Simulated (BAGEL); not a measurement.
# CaCl (calcium monochloride): levels of theory compared

Aim: a comparison of 3 runs (UHF/STO-3G, ROHF/6-31G*, UHF/cc-pVTZ) of CaCl (calcium monochloride). 

The results are computed with BAGEL 1.2.2.

10 further runs of the same task are left out: 2 that didn't finish, 8 set aside as unsound or not needed. Runs told in other sessions of the task aren't counted.

## 1. The molecule

CaCl has 2 atoms, charge 0, and is taken as a doublet. As SMILES, `[Cl][Ca]`. The Cl1–Ca2 distance was set to 3.645 Å, away from the relaxed value.

Bond lengths: Cl1–Ca2 3.645 Å.

## 2. The energy at UHF/STO-3G (density fitting with qzvpp-jkfit) (run 1)

Input file job.json:

```json
{ "bagel": [

{
  "title": "molecule",
  "basis": "sto-3g",
  "df_basis": "qzvpp-jkfit",
  "angstrom": "true",
  "geometry": [
    { "atom": "Cl", "xyz": [       0.000000,       0.000000,      -1.247660 ] },
    { "atom": "Ca", "xyz": [       0.000000,       0.000000,       2.397140 ] }
  ]
},

{ "title": "uhf", "nopen": 1 },

{ "title": "print", "file": "orbitals.molden", "orbitals": "true" }

]}
```

Command:

```console
$ BAGEL_NUM_THREADS=1 BAGEL job.json > job.out
```

Standard output:

```text
* using 1 threads per process

  ===============================================================
  ===============================================================

  *** Geometry ***

  { "atom" : "Cl", "xyz" : [      0.000000,      0.000000,     -2.357736 ] },
  { "atom" : "Ca", "xyz" : [      0.000000,      0.000000,      4.529938 ] },

  Number of auxiliary basis functions:      288

  Since a DF basis is specified, we compute 2- and 3-index integrals:
    o Being stored without compression. Storage requirement is 0.001 GB

  Number of basis functions:       22
  Number of electrons      :       37

    * METHOD: MOLECULE                             0.05

  *** Open-shell HF ***

  === Nuclear Repulsion ===
    49.3635457715

      * DIIS with orbital gradients will be used.

  === UHF iteration (sto-3g) ===
      0      -1124.48908264          0.01289877           0.01
      1      -1124.53142434          0.00394337           0.01
      2      -1124.53730432          0.00166178           0.01
      3      -1124.54047560          0.00110218           0.01
      4      -1124.54290607          0.00108232           0.01
      5      -1124.54330321          0.00107472           0.01
      6      -1124.54512507          0.00171470           0.01
      7      -1124.54758071          0.00053830           0.01
      8      -1124.54816541          0.00016666           0.01
      9      -1124.54821530          0.00002065           0.01
     10      -1124.54821972          0.00002278           0.01
     11      -1124.54822115          0.00000451           0.01
     12      -1124.54822122          0.00000036           0.01
     13      -1124.54822122          0.00000004           0.01
     14      -1124.54822122          0.00000001           0.01
    * SCF iteration converged.

    * S^2 (UHF) is 0.8789

    * Permanent dipole moment:
           (    0.000000,     0.000000,    -2.035617) a.u.

    * METHOD: UHF                                  0.20

    * METHOD: PRINT                                0.00

  ===============================================================
```

Wall time 0.38 s (1 thread of Arm Neoverse V1, shared host).

## 3. The energy at ROHF/6-31G(d) (density fitting with qzvpp-jkfit, spherical functions) (run 2)

Input file hf.json:

```json
{ "bagel" : [

{
  "title" : "molecule",
  "basis" : "6-31gs.json",
  "df_basis" : "qzvpp-jkfit",
  "angstrom" : true,
  "geometry" : [
    { "atom" : "Cl", "xyz" : [    0.000000,    0.000000,   -1.247660 ] },
    { "atom" : "Ca", "xyz" : [    0.000000,    0.000000,    2.397140 ] }
  ]
},
{ "title" : "rohf", "nopen" : 1 },
{ "title" : "print", "file" : "orbitals.molden", "orbitals" : true }

]}
```

The basis set 6-31G* is read from a file made from the Basis Set Exchange's data (not shown).

Command:

```console
$ BAGEL_NUM_THREADS=1 BAGEL hf.json > hf.out
```

Standard output:

```text
* using 1 threads per process

  ===============================================================
  ===============================================================

  *** Geometry ***

  { "atom" : "Cl", "xyz" : [      0.000000,      0.000000,     -2.357736 ] },
  { "atom" : "Ca", "xyz" : [      0.000000,      0.000000,      4.529938 ] },

  Number of auxiliary basis functions:      288

  Since a DF basis is specified, we compute 2- and 3-index integrals:
    o Being stored without compression. Storage requirement is 0.006 GB

  Number of basis functions:       50
  Number of electrons      :       37

    * METHOD: MOLECULE                             0.08

  *** Open-shell HF ***

  === Nuclear Repulsion ===
    49.3635457715

      * DIIS with orbital gradients will be used.

  === ROHF iteration (6-31gs.json) ===
      0      -1136.14891796          0.01874234           0.03
      1      -1136.21033573          0.00737084           0.03
      2      -1136.22034773          0.00314836           0.03
      3      -1136.22232816          0.00079927           0.03
      4      -1136.22283870          0.00022723           0.03
      5      -1136.22288091          0.00010449           0.03
      6      -1136.22289329          0.00005371           0.03
      7      -1136.22289635          0.00002458           0.03
      8      -1136.22289702          0.00000361           0.03
      9      -1136.22289695          0.00000129           0.03
     10      -1136.22289697          0.00000042           0.03
     11      -1136.22289699          0.00000017           0.03
     12      -1136.22289699          0.00000006           0.03
     13      -1136.22289699          0.00000002           0.03
     14      -1136.22289699          0.00000001           0.03
     15      -1136.22289699          0.00000001           0.03
    * SCF iteration converged.

    * S^2 (ROHF) is 0.7500

    * Permanent dipole moment:
           (    0.000000,     0.000000,    -4.534242) a.u.

    * METHOD: ROHF                                 0.54

    * METHOD: PRINT                                0.01

  ===============================================================
```

It took 0.77 s on 1 thread of Arm Neoverse V1, shared host.

## 4. A single-point energy at UHF/cc-pVTZ (density fitting with qzvpp-jkfit) (run 3)

Input file job.json:

```json
{ "bagel": [

{
  "title": "molecule",
  "basis": "cc-pvtz.json",
  "df_basis": "qzvpp-jkfit",
  "angstrom": true,
  "geometry": [
    { "atom": "Cl", "xyz": [       0.000000,       0.000000,      -1.247660 ] },
    { "atom": "Ca", "xyz": [       0.000000,       0.000000,       2.397140 ] }
  ]
},

{ "title": "uhf", "nopen": 1 },

{ "title": "print", "file": "orbitals.molden", "orbitals": true }

]}
```

The basis set cc-pVTZ is read from a file made from the Basis Set Exchange's data (not shown).

Command:

```console
$ BAGEL_NUM_THREADS=1 BAGEL job.json > job.out
```

Standard output:

```text
* using 1 threads per process

  ===============================================================
  ===============================================================

  *** Geometry ***

  { "atom" : "Cl", "xyz" : [      0.000000,      0.000000,     -2.357736 ] },
  { "atom" : "Ca", "xyz" : [      0.000000,      0.000000,      4.529938 ] },

  Number of auxiliary basis functions:      288

  Since a DF basis is specified, we compute 2- and 3-index integrals:
    o Being stored without compression. Storage requirement is 0.014 GB

  Number of basis functions:       77
  Number of electrons      :       37

    * METHOD: MOLECULE                             0.10

  *** Open-shell HF ***

  === Nuclear Repulsion ===
    49.3635457715

      * DIIS with orbital gradients will be used.

  === UHF iteration (cc-pvtz.json) ===
      0      -1136.23645989          0.01863694           0.05
      1      -1136.29859312          0.00851897           0.05
      2      -1136.31008051          0.00385915           0.05
      3      -1136.31270152          0.00069117           0.05
      4      -1136.31332075          0.00021131           0.05
      5      -1136.31336530          0.00010351           0.05
      6      -1136.31338246          0.00004418           0.05
      7      -1136.31338645          0.00002104           0.05
      8      -1136.31338765          0.00000514           0.05
      9      -1136.31338772          0.00000184           0.05
     10      -1136.31338773          0.00000063           0.05
     11      -1136.31338773          0.00000023           0.05
     12      -1136.31338773          0.00000008           0.05
     13      -1136.31338773          0.00000003           0.05
     14      -1136.31338773          0.00000002           0.05
     15      -1136.31338773          0.00000001           0.05
     16      -1136.31338773          0.00000000           0.05
    * SCF iteration converged.

    * S^2 (UHF) is 0.7507

    * Permanent dipole moment:
           (    0.000000,     0.000000,    -4.393001) a.u.

    * METHOD: UHF                                  0.99

    * METHOD: PRINT                                0.02

  ===============================================================
```

It took 1.2 s on 1 thread of Arm Neoverse V1, shared host.

## 5. Overview of the runs

```
run                                                                level   energy (Eh)  dipole moment (D)   ⟨S²⟩  wall time
  1                        UHF/STO-3G (density fitting with qzvpp-jkfit)  -1124.548221               5.17  0.879     0.38 s
  2  ROHF/6-31G* (density fitting with qzvpp-jkfit, spherical functions)  -1136.222897              11.52  0.750     0.77 s
  3                       UHF/cc-pVTZ (density fitting with qzvpp-jkfit)  -1136.313388              11.17  0.751      1.2 s
```

## 6. Summary of results

| quantity | value |
| --- | --- |
| run 3: total energy | -1136.31339 Eh |
| run 3: dipole moment | 11.17 D |
| run 3: ⟨S²⟩ | 0.751 |

**Reading.** The dipole moment (its size) runs from 5.17 D (UHF/STO-3G) to 11.52 D (ROHF/6-31G*). The two ends differ in method and basis. In run 1 the basis is minimal, so the values are rough. Spin contamination of the reference: run 1 ⟨S²⟩ = 0.88. All runs together took 2.4 s, the longest 1.2 s.
